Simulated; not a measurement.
# Hg (sc type): how the settings move a single-point run

Aim: see which settings change the result for Hg (sc type), by how much, and at what cost.

Method: reference: DFT, PBE, all-electron PAW with datasets made for the crystal, scalar-relativistic.

## 1. The system as given

Symmetry: Pm-3m, No. 221, cubic system. Conventional cell: a = 3.101 Å, b = 3.101 Å, c = 3.101 Å, α = 90.00°, β = 90.00°, γ = 90.00°. Hg (site symmetry m-3m) has 6 Hg at 3.10 Å as nearest neighbours.

As a file:

```
Hg
1.0
     3.10061    0.00000    0.00000
     0.00000    3.10061    0.00000
     0.00000    0.00000    3.10061
Hg
1
Direct
  0.00000 0.00000 0.00000
```

## 2. Reference

The input, input.yaml:

```yaml
crystal:
  lattice:
    - [3.1006104641, 0.0, 0.0]
    - [0.0, 3.1006104641, 0.0]
    - [0.0, 0.0, 3.1006104641]
  atoms:
    - { symbol: Hg, position: [0.0, 0.0, 0.0] }
kpoints:
  mp_grid: { grid: [12, 12, 12] }
scf:
  occupations: { method: fermi_dirac, width: 0.08 }
hamiltonian:
  xc: pbe
  pseudopotentials: { kind: all_electron, datasets: crystal }
output:
  forces: true
  stress: true
  eigenvalues: true
```

Started as:

```console
$ dft run input.yaml --threads 1 --pin off --max-ram 2048MiB --backend cpu --events-out ev --progress --plain --runs-dir out
```

From the output:

```text
[...]
Basis set: ecut = 260 eV, 257 PW (Γ), exchange–correlation on 36×36×36 points (8 copies of the dense FFT grid, shifted against one another)
[...]
k-points: 84 of 1728
[...]
SCF iter   1: F=—  HF=-533829.886783 eV  |F-HF|=—  |Δ(HF+E_count)|=         —  Δρ=1.86e-2  dr2=1.49e-1  ethr=1.27e-3  ⟨swp⟩=3.5  Hψ=5253  notcnv=0
preconditioner: auto → none  [metal: Δε(μ)=0.085 eV  Ē_g=13.576 eV  σ=0.080 eV  W_gap=0.26  n_scr=6 (ndim 8)  ℏωp=23.6 eV  f_vac=0.017  D(μ)=0.41/eV (n_scr^D=0)  sad-step TF]
SCF iter   2: F=—  HF=-533829.861182 eV  |F-HF|=—  |Δ(HF+E_count)|=   2.56e-2  Δρ=1.13e-2  dr2=5.87e-2  ethr=1.24e-3  ⟨swp⟩=2.0  Hψ=1526  notcnv=0
[...]
SCF iter   7: F=—  HF=-533829.843268 eV  |F-HF|=—  |Δ(HF+E_count)|=   4.25e-7  Δρ=1.32e-5  dr2=5.79e-8  ethr=1.24e-8  ⟨swp⟩=2.2  Hψ=1425  notcnv=0
SCF iter   8: F=-533829.843268 eV  HF=-533829.843268 eV  |F-HF|=1.75e-9  |Δ(HF+E_count)|=   1.77e-8  Δρ=2.80e-6  dr2=2.73e-9  ethr=4.82e-10  ⟨swp⟩=2.9  Hψ=1484  notcnv=0
[...]
SCF converged after 8 iterations
Free energy (F): -533829.843268 eV
[...]
E sigma→0 (E₀):  -533829.838918 eV
[...]
Fermi energy:    13.381716 eV
[...]
  P = ⅓ Tr σ = -0.0485 GPa (-0.485 kbar)
[...]
```

Wall time 3.3 s (1 thread of Arm Neoverse V2, shared host); peak memory 0.31 GiB.

## 3. Changing settings: spin_polarized true

input.yaml, as its differences from that of step 2:

```diff
@@ -18 +18,3 @@
   eigenvalues: true
+magnetization:
+  spin_polarized: true
```

Started as:

```console
$ dft run input.yaml --threads 1 --pin off --max-ram 2048MiB --backend cpu --events-out ev --progress --plain --runs-dir out
```

Standard output:

```text
hamiltonian.pseudopotentials.datasets: crystal makes datasets for this crystal and solves the spheres of its atoms anew in each pass: cutoff 260.0 eV, the density's 1040.0 eV; for an error of 0.50 meV an atom under PBE, 0.5 meV for the cell; an energy difference from a run of another recipe may be off by several times the error for the cell, under r2SCAN by more, where some 0.1 meV an atom stays at smaller errors; Hg in spheres of 1.376 Å, 20 of its electrons in bands
Engine: dft
Pseudopotentials: kind: all_electron
Pseudopotential: Hg, paw, valence charge 20, recommended cutoff 260 eV (normal), Koelling and Harmon's equation, gaussian nucleus
Functional definition: PBE
  parameter kappa = 0.804
  parameter beta = 0.06672455060314922
  exchange = pbe_x(kappa = kappa, mu = beta*pi^2/3)
  correlation = pbe_c(beta = beta)
a search for the magnetic state begins, with frozen cores and fixed partial waves. It gives no result and prints no iterations
the search for the magnetic state of this step took 8 SCF iterations with frozen cores. It stayed in its first state, in which the spheres begin
Crystal: 1 atoms, lattice volume = 29.809 Å³
Basis set: ecut = 260 eV, 257 PW (Γ), exchange–correlation on 36×36×36 points (8 copies of the dense FFT grid, shifted against one another)
Bands: 14, of which v1, the nominal top of the filled ones, is band 10 counted from 1 (9 counted from 0)
Symmetry: 48 space group operations
Space group: Pm-3m (ITA 221), of the structure as read, at distance tolerance 3.1e-5 Å
k-points: 84 of 1728
Non-local potential: Hg, projectors of the file, l = 0: 3, l = 1: 2, l = 2: 2
PAW form: soft (Blöchl's): semilocal exchange-correlation on the pseudo side does not see the compensation charge
PAW one-centre angular grid: Hg, 590 points (default); XC on its mesh's 1813 points in the sphere
Initial density: read from a saved state, or passed on in memory by an earlier SCF of this step, an earlier step, the calling program or the single point that the run made first
Initial wavefunctions: pseudopotential atomic-orbital guess
Functional: x = pbe(κ = 0.804, μ = 0.2195149727645171), c = pbe(β = 0.06672455060314922)
iter 1 solved again at ethr=8.80e-6 eV; its pass at ethr=1.00e-1 eV (dr2=1.76e-3 eV) is discarded
SCF iter   1: F=—  HF=-533829.830550 eV  |F-HF|=—  |Δ(HF+E_count)|=         —  Δρ=2.96e-3 (↑2.96e-3 ↓2.96e-3)  dr2=2.00e-3  dr2_m=0.00e0  M=0.000 μB ∫|m|=0.000 μB  β_m=0.30  ethr=8.80e-6  ⟨swp⟩=5.2  Hψ=7921  notcnv=0
preconditioner: auto → none  [metal: Δε(μ)=0.084 eV  Ē_g=13.967 eV  σ=0.080 eV  W_gap=0.25  n_scr=6 (ndim 8)  ℏωp=23.6 eV  f_vac=0.077  D(μ)=0.44/eV (n_scr^D=0)]
SCF iter   2: F=—  HF=-533829.834810 eV  |F-HF|=—  |Δ(HF+E_count)|=   4.26e-3  Δρ=2.00e-3 (↑2.00e-3 ↓2.00e-3)  dr2=7.16e-4  dr2_m=0.00e0  M=0.000 μB ∫|m|=0.000 μB  β_m=0.65  ethr=8.80e-6  ⟨swp⟩=2.0  Hψ=2032  notcnv=0  defer=1
iter 3 solved again at ethr=4.49e-9 eV; its pass at ethr=3.58e-6 eV (dr2=8.99e-7 eV) is discarded
SCF iter   3: F=—  HF=-533829.843313 eV  |F-HF|=—  |Δ(HF+E_count)|=   8.50e-3  Δρ=4.65e-5 (↑4.65e-5 ↓4.65e-5)  dr2=9.22e-7  dr2_m=0.00e0  M=0.000 μB ∫|m|=0.000 μB  β_m=0.65  ethr=4.49e-9  ⟨swp⟩=3.0  Hψ=5343  notcnv=0  defer=1
SCF iter   4: F=—  HF=-533829.843262 eV  |F-HF|=—  |Δ(HF+E_count)|=   5.19e-5  Δρ=8.19e-5 (↑8.19e-5 ↓8.19e-5)  dr2=7.52e-6  dr2_m=0.00e0  M=0.000 μB ∫|m|=0.000 μB  β_m=0.70  ethr=4.49e-9  ⟨swp⟩=3.5  Hψ=2941  notcnv=0
SCF iter   5: F=—  HF=-533829.843258 eV  |F-HF|=—  |Δ(HF+E_count)|=   3.91e-6  Δρ=2.70e-5 (↑2.70e-5 ↓2.70e-5)  dr2=1.16e-6  dr2_m=0.00e0  M=0.000 μB ∫|m|=0.000 μB  β_m=0.65  ethr=4.49e-9  ⟨swp⟩=3.2  Hψ=2906  notcnv=0
SCF iter   6: F=—  HF=-533829.843257 eV  |F-HF|=—  |Δ(HF+E_count)|=   1.13e-6  Δρ=4.93e-6 (↑4.93e-6 ↓4.93e-6)  dr2=4.24e-8  dr2_m=0.00e0  M=0.000 μB ∫|m|=0.000 μB  β_m=0.81  ethr=4.49e-9  ⟨swp⟩=3.0  Hψ=2519  notcnv=0
SCF iter   7: F=-533829.843256 eV  HF=-533829.843256 eV  |F-HF|=2.33e-10  |Δ(HF+E_count)|=   3.62e-8  Δρ=2.94e-7 (↑2.94e-7 ↓2.94e-7)  dr2=1.55e-10  dr2_m=0.00e0  M=0.000 μB ∫|m|=0.000 μB  ethr=2.12e-10  ⟨swp⟩=3.0  Hψ=2522  notcnv=0
SCF 1 converged in 7 iterations: F = -533829.843255 eV  dr2 = 1.55e-10
  Residual-converged pass: ⟨swp⟩=2.0  Hψ=1512  notcnv=0  max |occ|·‖R‖ = 3.7e-6 eV (tolerance 3.7e-6 eV)  dr2=1.53e-10  dr2_m=0.00e0  dr2_onsite=1.93e-10  max |Δocc| = 4.2e-12
SCF converged after 7 iterations
Magnetization: 0.0000 μB (10.0000 up, 10.0000 down)
Absolute magnetization: 0.0000 μB (∫|ρ↑−ρ↓|)
Spin contamination: 0.0000 ħ² per cell (⟨S²⟩ above its minimum at these occupations)
Per-site moments (μB) at R_I (Å): [(0.0, 1.27900181644125)]
Free energy (F): -533829.843255 eV
Harris-Foulkes:  -533829.843255 eV  (|F-HF|=2.33e-10)
Internal energy: -533829.834557 eV  (E = F + TS)
E sigma→0 (E₀):  -533829.838906 eV
Entropy (-TS):   -0.008699 eV (-8.699 meV/atom)
Past the cutoff: the bands carry plane waves up to 1.75 times it, of which those up to 1.5 times it add -0.000342 eV an atom, each by itself; the spheres take 0.000563 eV an atom off the energy for waves past 1.75 times it
By the cutoff:   a pressure is off by up to 0.008 GPa (1.2 times the spheres' own share and the shells' term, over an atom's volume, and 0.004 GPa: a bound that held against runs at twice the plane waves)
Past the cutoffs: a stress includes -0.0003 GPa for waves and charges beyond them, in addition to the slope of what the spheres take
In the spheres:  the bands' charges fall short by 8.1e-7 e at most (sound up to 1e-3)
Fermi energy:    13.381712 eV
--- Per-component energies (eV) ---
  The terms above E_closure are by the made datasets' own strengths, without shells solved beside the bands.
--- Forces (eV/Å), atoms counted from 1 ---
  atom   1  Hg    -0.00000000     0.00000000     0.00000000
  max |Σ_I F_I| component: 6.42e-33 eV/Å
--- Stress (GPa, compression-positive) ---
       -0.047769       0.000000       0.000000
        0.000000      -0.047769       0.000000
        0.000000       0.000000      -0.047769
  P = ⅓ Tr σ = -0.0478 GPa (-0.478 kbar)
--- Band table (eV; the first three rows and the last of 168) ---
  k-point 0 ↑: bands = ["-101.3014", "-49.7278", "-49.7278", "-49.7278", "5.6603", "5.7499", "5.7499", "7.4680", "7.4680", "7.4680", "22.7459", "22.7459"]
  k-point 1 ↑: bands = ["-101.3013", "-49.7299", "-49.7276", "-49.7276", "5.7329", "5.7593", "5.8644", "7.4299", "7.4299", "7.4712", "21.4913", "22.9101"]
  k-point 2 ↑: bands = ["-101.3012", "-49.7356", "-49.7272", "-49.7272", "5.7853", "5.8120", "6.3360", "7.3278", "7.3278", "7.4799", "19.3543", "23.3818"]
  k-point 83 ↓: bands = ["-101.2992", "-49.7541", "-49.7541", "-49.7541", "6.1953", "6.1953", "6.1953", "8.0066", "8.0066", "17.0355", "17.8403", "17.8403"]
```

It took 10 s on 1 thread of Arm Neoverse V2, shared host; peak memory 0.46 GiB.

With the changed spin polarisation the energy stays within 0.5 meV/atom: no moment was seeded, so none could form, and both runs end non-magnetic.

## 4. All runs together

| run | ending | energy change | pressure (GPa) | gap (eV) | force (eV/Å) | cycles | time |
| --- | --- | --- | --- | --- | --- | --- | --- |
| reference | converged | 0 | 0.0 | 0.00 | 0.00 | 8 | 3.3 s |
| 1: spin_polarized true | converged | 0.0 meV/atom | 0.0 | 0.00 | 0.00 | 7 | 10 s |

Residual by cycle in the longest SCF loop of each run; runs are numbered as in the table. The quantity is the density residual dr2, in eV.

| cycle | reference | run 1 |
| --- | --- | --- |
| 1 | 0.149 | 0.002 |
| 2 | 0.0587 | 7.2e-4 |
| 3 | 0.00325 | 9.2e-7 |
| 4 | 1.1e-4 | 7.5e-6 |
| 5 | 1.5e-6 | 1.2e-6 |
| 6 | 1.5e-6 | 4.2e-8 |
| 7 | 5.8e-8 | 1.6e-10 |
| 8 | 2.7e-9 | - |

What this shows: With the changed spin polarisation the energy stays within 0.5 meV/atom: no moment was seeded, so none could form, and both runs end non-magnetic.
